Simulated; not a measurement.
# ScBiTe3: what a guessed cell relaxes into

Aim: relax a trial structure of ScBiTe3 and see where it ends.

Computed with an electronic-structure code (DFT PBE, scalar-relativistic, plane waves, PAW, unless a step's input says otherwise).

### 1 The starting structure

Symmetry: Pm-3m, No. 221, cubic system. Conventional cell: a = 5.232 Å, b = 5.232 Å, c = 5.232 Å, α = 90.00°, β = 90.00°, γ = 90.00°. Sc (site symmetry m-3m) has 12 Te at 3.70 Å as nearest neighbours. Bi (site symmetry m-3m) has 6 Te at 2.62 Å as nearest neighbours. Te (site symmetry 4/mmm) has 2 Bi at 2.62 Å and 4 Sc at 3.70 Å as nearest neighbours.

Coordinates:

```xyz
5
Lattice="5.2316 0.0000 0.0000 0.0000 5.2316 0.0000 0.0000 0.0000 5.2316" Properties=species:S:1:pos:R:3 pbc="T T T"
Sc    0.0000    0.0000    0.0000
Bi    2.6158    2.6158    2.6158
Te    0.0000    2.6158    2.6158
Te    2.6158    2.6158    0.0000
Te    2.6158    0.0000    2.6158
```

A structure generator made this guess: species swapped into a database cell of Ti3InN (Pm-3m, No. 221), with Te on the Ti sites, Sc on the In sites and Bi on the N sites. The dimensions are guesses.

### 2 A first look at the guess

input.yaml

```yaml
crystal:
  lattice:
    - [5.2316119, 0.0, 0.0]
    - [0.0, 5.2316119, 0.0]
    - [0.0, 0.0, 5.2316119]
  atoms:
    - { symbol: Sc, position: [0.0, 0.0, 0.0] }
    - { symbol: Bi, position: [0.5, 0.5, 0.5] }
    - { symbol: Te, position: [0.0, 0.5, 0.5] }
    - { symbol: Te, position: [0.5, 0.5, 0.0] }
    - { symbol: Te, position: [0.5, 0.0, 0.5] }
basis:
  ecutwfc: 420
kpoints:
  mp_grid: { grid: [4, 4, 4] }
hamiltonian:
  xc: pbe
scf:
  occupations: { method: gaussian, width: 0.1 }
  lower_state_search: "off"
output:
  forces: true
  stress: true
  eigenvalues: true
```

The run is started by

```
$ dft run input.yaml --threads 1 --pin off --max-ram 2560MiB --backend cpu --events-out ev --progress --plain --runs-dir out
```

What it wrote (excerpt; [...] marks lines left out):

```text
[...]
SCF converged after 8 iterations
Free energy (F): -35467.042243 eV
[...]
E sigma→0 (E₀):  -35467.029270 eV
Entropy (-TS):   -0.025947 eV (-5.189 meV/atom)
Fermi energy:    11.273414 eV
[...]
--- Forces (eV/Å), atoms counted from 1 ---
  atom   1  Sc    -0.00000000    -0.00000000     0.00000000
  atom   2  Bi     0.00000000    -0.00000000     0.00000000
  atom   3  Te     0.00000000    -0.00000000     0.00000000
  atom   4  Te     0.00000000     0.00000000     0.00000000
  atom   5  Te    -0.00000000    -0.00000000     0.00000000
[...]
--- Stress (GPa, compression-positive) ---
       22.844548       0.000000       0.000000
        0.000000      22.844548       0.000000
        0.000000       0.000000      22.844548
  P = ⅓ Tr σ = 22.8445 GPa (228.445 kbar)
--- Band table (eV; the first three rows and the last of 10) ---
[...]
```

Wall time 4.1 s (1 thread of Arm Neoverse V2, shared host); peak memory 0.41 GiB.

Read-out: pressure 22.8 GPa, largest force 0.00 eV/Å, gap on this mesh none (metal). A cheap, loose relaxation comes first.

(Continued in part 2 of 3.)
